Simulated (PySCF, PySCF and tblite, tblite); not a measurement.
# C₇H₅NO: a path driven as rotation about a bond, and NMR exchange, part 2 of 2

PySCF and tblite. Atoms count from 0. The steps go on from the part before.

## 10. Shieldings, start: PBE0/pcSseg-1

The job: settings as JSON, then the geometry in Å.

```
{"job": {"kind": "nmr", "xc": "PBE0", "basis": "pcSseg-1", "grid": 0, "pop": false}, "charge": 0, "multiplicity": 1}
C      3.170660     0.108758     0.541965
C      2.087067     0.586773     0.347175
C      0.788304     1.074546     0.115468
N      0.504738     2.352531     0.045882
O     -0.820365     2.457670    -0.183921
C     -1.359362     1.237972    -0.256983
C     -0.394554     0.281214    -0.075057
C     -0.469768    -1.161426    -0.062752
C     -1.583428    -1.860227    -0.242520
H      4.129150    -0.281324     0.713592
H     -2.414022     1.183861    -0.437493
H      0.475368    -1.659586     0.110198
H     -1.580401    -2.935871    -0.221194
H     -2.534065    -1.385365    -0.416526
```

What it wrote:

```text
final grid: 12856 points
cycle   1  E = -398.9479442650  dE =  1.793e+00  |g| = 4.882e-01  |ddm| = 3.977e+00
cycle   2  E = -398.9368464735  dE =  1.110e-02  |g| = 5.361e-01  |ddm| = 9.836e-01
cycle   3  E = -398.9979740010  dE = -6.113e-02  |g| = 1.361e-01  |ddm| = 5.056e-01
cycle   4  E = -399.0011619694  dE = -3.188e-03  |g| = 7.057e-02  |ddm| = 1.492e-01
cycle   5  E = -399.0023042825  dE = -1.142e-03  |g| = 1.800e-02  |ddm| = 6.449e-02
cycle   6  E = -399.0023765495  dE = -7.227e-05  |g| = 4.944e-03  |ddm| = 1.865e-02
cycle   7  E = -399.0023818652  dE = -5.316e-06  |g| = 1.665e-03  |ddm| = 5.546e-03
cycle   8  E = -399.0023824507  dE = -5.855e-07  |g| = 5.338e-04  |ddm| = 1.767e-03
cycle   9  E = -399.0023825151  dE = -6.442e-08  |g| = 1.771e-04  |ddm| = 6.536e-04
cycle  10  E = -399.0023825217  dE = -6.593e-09  |g| = 6.024e-05  |ddm| = 2.197e-04
cycle  11  E = -399.0023825225  dE = -7.914e-10  |g| = 2.554e-05  |ddm| = 6.772e-05
converged SCF energy = -399.0023825225

GIAO shielding tensors (ppm)
atom      isotropic    diamagn.    paramagn.     s11        s22        s33       span
  0 C       89.585     259.525    -169.940     21.932     40.970    205.853    183.921
  1 C      110.544     245.732    -135.188     14.727     18.790    298.116    283.389
  2 C       36.934     249.594    -212.660    -62.481     53.864    119.419    181.899
  3 N     -171.594     319.070    -490.664   -445.291   -137.805     68.316    513.607
  4 O      -68.042     398.713    -466.755   -191.617   -178.485    165.975    357.592
  5 C       25.585     252.715    -227.131    -53.959     20.312    110.401    164.360
  6 C       55.736     258.684    -202.948     -7.675     38.330    136.553    144.228
  7 C       55.166     250.294    -195.128    -65.201     64.217    166.482    231.683
  8 C       64.145     254.735    -190.589    -49.793     76.101    166.128    215.921
  9 H       28.487      33.482      -4.995     24.270     25.032     36.159     11.889
 10 H       22.737      31.442      -8.704     20.534     21.904     25.774      5.240
 11 H       24.764      30.630      -5.866     21.714     22.887     29.692      7.978
 12 H       25.921      28.589      -2.668     23.306     24.697     29.758      6.452
 13 H       25.557      31.613      -6.056     23.129     23.695     29.847      6.718
```

Wall time 8.7 s (1 thread of Arm Neoverse V2, shared host); peak memory 0.81 GiB.

Key values: HOMO -7.13 eV, LUMO -1.32 eV; dipole 3.12 D.

The input is unsound on purpose (integration grid far too coarse), so these values are not to be used.

## 11. Single-point energy, saddle of leg 1: PBE0/pcSseg-1

The job: settings as JSON, then the geometry in Å.

```
{"job": {"kind": "sp", "xc": "PBE0", "basis": "pcSseg-1", "grid": 0, "pop": false}, "charge": 0, "multiplicity": 1}
C      3.002654    -0.128742     0.084513
C      1.946550     0.439997     0.054858
C      0.678233     1.048414     0.032061
N      0.498590     2.332706    -0.161117
O     -0.826634     2.565616    -0.121952
C     -1.472835     1.413296     0.097883
C     -0.582806     0.386551     0.209029
C     -0.809428    -1.038857     0.449863
C     -0.958240    -1.922651    -0.520058
H      3.937242    -0.604341     0.105895
H     -2.542372     1.450331     0.152163
H     -0.826856    -1.340692     1.489980
H     -1.110621    -2.968059    -0.315263
H     -0.933478    -1.633568    -1.557854
```

What it wrote:

```text
final grid: 12856 points
cycle   1  E = -398.9449234950  dE =  1.786e+00  |g| = 4.794e-01  |ddm| = 3.928e+00
cycle   2  E = -398.9408884170  dE =  4.035e-03  |g| = 5.063e-01  |ddm| = 9.582e-01
cycle   3  E = -398.9918807509  dE = -5.099e-02  |g| = 1.446e-01  |ddm| = 4.815e-01
cycle   4  E = -398.9952494568  dE = -3.369e-03  |g| = 6.923e-02  |ddm| = 1.491e-01
cycle   5  E = -398.9963401418  dE = -1.091e-03  |g| = 1.686e-02  |ddm| = 6.472e-02
cycle   6  E = -398.9963993011  dE = -5.916e-05  |g| = 5.569e-03  |ddm| = 1.698e-02
cycle   7  E = -398.9964053987  dE = -6.098e-06  |g| = 1.953e-03  |ddm| = 5.582e-03
cycle   8  E = -398.9964061917  dE = -7.930e-07  |g| = 5.618e-04  |ddm| = 1.796e-03
cycle   9  E = -398.9964062669  dE = -7.518e-08  |g| = 1.102e-04  |ddm| = 5.529e-04
cycle  10  E = -398.9964062685  dE = -1.631e-09  |g| = 7.947e-05  |ddm| = 1.959e-04
cycle  11  E = -398.9964062698  dE = -1.359e-09  |g| = 2.634e-05  |ddm| = 8.956e-05
cycle  12  E = -398.9964062700  dE = -1.477e-10  |g| = 5.660e-06  |ddm| = 2.923e-05
converged SCF energy = -398.9964062700
```

Wall time 3.6 s (1 thread of Arm Neoverse V2, shared host); peak memory 0.52 GiB.

This run: HOMO -7.73 eV, LUMO -1.11 eV; dipole 3.36 D.

The input is unsound on purpose (integration grid far too coarse), so these values are not to be used.

## 12. Shieldings, end: PBE0/pcSseg-1

The job: settings as JSON, then the geometry in Å.

```
{"job": {"kind": "nmr", "xc": "PBE0", "basis": "pcSseg-1", "grid": 0, "pop": false}, "charge": 0, "multiplicity": 1}
C      2.843382    -0.226487    -0.498153
C      1.797788     0.323729    -0.285435
C      0.582678     0.988324    -0.033981
N      0.535933     2.295947     0.065444
O     -0.744208     2.642446     0.307610
C     -1.495448     1.540570     0.358406
C     -0.727173     0.424118     0.148881
C     -1.178418    -0.948380     0.128838
C     -0.403456    -2.005177    -0.078211
H      3.751043    -0.718351    -0.684601
H     -2.543213     1.666796     0.546577
H     -2.240448    -1.069707     0.301527
H     -0.808852    -3.002027    -0.079401
H      0.654099    -1.908346    -0.252379
```

What it wrote:

```text
final grid: 12856 points
cycle   1  E = -398.9464071494  dE =  1.797e+00  |g| = 4.954e-01  |ddm| = 3.986e+00
cycle   2  E = -398.9286974218  dE =  1.771e-02  |g| = 5.626e-01  |ddm| = 1.054e+00
cycle   3  E = -398.9981404561  dE = -6.944e-02  |g| = 1.337e-01  |ddm| = 5.871e-01
cycle   4  E = -399.0016932594  dE = -3.553e-03  |g| = 6.190e-02  |ddm| = 1.467e-01
cycle   5  E = -399.0025370269  dE = -8.438e-04  |g| = 2.120e-02  |ddm| = 5.641e-02
cycle   6  E = -399.0026338789  dE = -9.685e-05  |g| = 6.891e-03  |ddm| = 2.210e-02
cycle   7  E = -399.0026443290  dE = -1.045e-05  |g| = 2.283e-03  |ddm| = 7.650e-03
cycle   8  E = -399.0026455179  dE = -1.189e-06  |g| = 6.139e-04  |ddm| = 2.376e-03
cycle   9  E = -399.0026455915  dE = -7.362e-08  |g| = 1.669e-04  |ddm| = 5.815e-04
cycle  10  E = -399.0026455960  dE = -4.485e-09  |g| = 9.252e-05  |ddm| = 2.136e-04
cycle  11  E = -399.0026455979  dE = -1.939e-09  |g| = 2.731e-05  |ddm| = 1.047e-04
cycle  12  E = -399.0026455981  dE = -1.569e-10  |g| = 8.246e-06  |ddm| = 3.186e-05
converged SCF energy = -399.0026455981

GIAO shielding tensors (ppm)
atom      isotropic    diamagn.    paramagn.     s11        s22        s33       span
  0 C       88.518     259.360    -170.842     24.195     41.172    200.187    175.993
  1 C      107.819     246.991    -139.172     12.759     14.721    295.977    283.217
  2 C       39.562     247.243    -207.680    -62.233     54.009    126.912    189.145
  3 N     -176.705     319.767    -496.472   -450.771   -141.530     62.186    512.957
  4 O      -65.370     397.692    -463.062   -187.009   -176.254    167.152    354.161
  5 C       23.115     252.616    -229.502    -54.743     22.087    102.000    156.743
  6 C       57.709     257.755    -200.045     -8.023     37.818    143.334    151.358
  7 C       57.091     252.228    -195.137    -59.241     66.266    164.249    223.491
  8 C       62.437     256.262    -193.825    -49.585     64.072    172.824    222.409
  9 H       28.363      33.345      -4.982     24.273     25.051     35.766     11.493
 10 H       23.210      30.539      -7.330     21.495     22.545     25.589      4.094
 11 H       24.838      29.927      -5.090     21.730     24.798     27.985      6.256
 12 H       25.957      28.477      -2.521     24.061     24.954     28.856      4.796
 13 H       24.424      31.982      -7.557     20.651     24.462     28.160      7.509
```

Wall time 8.9 s (1 thread of Arm Neoverse V2, shared host); peak memory 0.83 GiB.

This run: HOMO -7.13 eV, LUMO -1.20 eV; dipole 3.01 D.

The input is unsound on purpose (integration grid far too coarse), so these values are not to be used.

## 13. Second level: PBE0/pcSseg-1 + D3(BJ)

The job: settings as JSON, then the geometry in Å.

```
{"job": {"smiles": "C#Cc1nocc1C=C", "charge": 0, "mult": 1, "motion": "rotation", "what": "aryl carbonyl or vinyl", "atoms": [6, 7], "drives": [{"terms": [["t", [5, 6, 7, 8], 0.25], ["t", [5, 6, 7, 11], 0.25], ["t", [2, 6, 7, 8], 0.25], ["t", [2, 6, 7, 11], 0.25]], "by": 180, "n": 12}], "study": "path", "level": {"kind": "nmr", "xc": "PBE0", "basis": "pcSseg-1", "bad": "integration grid far too coarse", "grid": 0}, "fields": [80, 500, 600], "first": 0, "seed": 189, "kind": "pathvar"}, "charge": 0, "multiplicity": 1}
C      3.170660     0.108758     0.541965
C      2.087067     0.586773     0.347175
C      0.788304     1.074546     0.115468
N      0.504738     2.352531     0.045882
O     -0.820365     2.457670    -0.183921
C     -1.359362     1.237972    -0.256983
C     -0.394554     0.281214    -0.075057
C     -0.469768    -1.161426    -0.062752
C     -1.583428    -1.860227    -0.242520
H      4.129150    -0.281324     0.713592
H     -2.414022     1.183861    -0.437493
H      0.475368    -1.659586     0.110198
H     -1.580401    -2.935871    -0.221194
H     -2.534065    -1.385365    -0.416526
```

What it wrote:

```text
stationary points (kcal/mol above the start)
  n  kind          group   xTB      DFT    lowest mode
  0  minimum      Cs       0.00     0.00      74.1
  1  saddle       C1       3.97     3.74     -98.2
  2  minimum      Cs       0.01    -0.38      62.6

GFN2-xTB energies: T/K, barrier G, reaction G (kcal/mol), k forward, k back (1/s)
 150.00     3.87     0.12   1.43e+07   2.12e+07
 200.00     3.95     0.14      4e+08   5.67e+08
 250.00     4.05     0.16   3.01e+09   4.16e+09
 298.15     4.15     0.18   1.12e+10   1.52e+10
 350.00     4.27     0.20   3.13e+10   4.17e+10
 400.00     4.40     0.22   6.58e+10   8.65e+10
 500.00     4.67     0.25   1.89e+11   2.43e+11

PBE0/pcSseg-1 + D3(BJ) energies: T/K, barrier G, reaction G (kcal/mol), k forward, k back (1/s)
 150.00     3.65    -0.28   3.04e+07    1.2e+07
 200.00     3.73    -0.25   7.02e+08    3.7e+08
 250.00     3.82    -0.23   4.73e+09   2.96e+09
 298.15     3.93    -0.21   1.64e+10   1.15e+10
 350.00     4.05    -0.19   4.32e+10   3.27e+10
 400.00     4.18    -0.17   8.72e+10      7e+10
 500.00     4.45    -0.14   2.36e+11   2.05e+11
```

This level is unsound on purpose: integration grid far too coarse. Its values are not to be used.

Barriers by level (kcal/mol; entropies in cal/(mol K)). Zero-point and thermal terms come from xTB in every row. ΔG‡ leaves symmetry out; the rate counts equivalent paths (a factor of 2); effective ΔG‡, where given, is the barrier that would give that rate by Eyring's equation alone:

```csv
level,ΔE‡,with zero-point,ΔH‡,ΔS‡,ΔG‡ (298 K),ΔE of reaction,k at 298 K (1/s),effective ΔG‡
GFN2-xTB,3.97,3.72,3.29,-2.9,4.15,0.01,1.1e+10,3.74
PBE0/pcSseg-1 + D3(BJ),3.74,3.50,3.06,-2.9,3.93,-0.38,1.6e+10,3.52
```

## 14. Summary of results

The summary covers parts 1 to 2.

| quantity | value |
| --- | --- |
| barrier (PBE0/pcSseg-1 + D3(BJ)) | ΔE‡ 3.3, ΔG‡(298 K) 3.5 kcal/mol |
| barrier (GFN2-xTB) | ΔE‡ 4.0 kcal/mol |
| rate at 298 K | 3.3e+10 s⁻¹ |
| end of the path | -0.5 kcal/mol from the start (xTB finds it level with the start) |

In words: DFT puts the top 3.3 kcal/mol above the start (xTB: 4.0); the rate from the DFT barrier is 3.3e+10 s⁻¹ at 298 K. An error of 1.4 kcal/mol changes that rate tenfold.
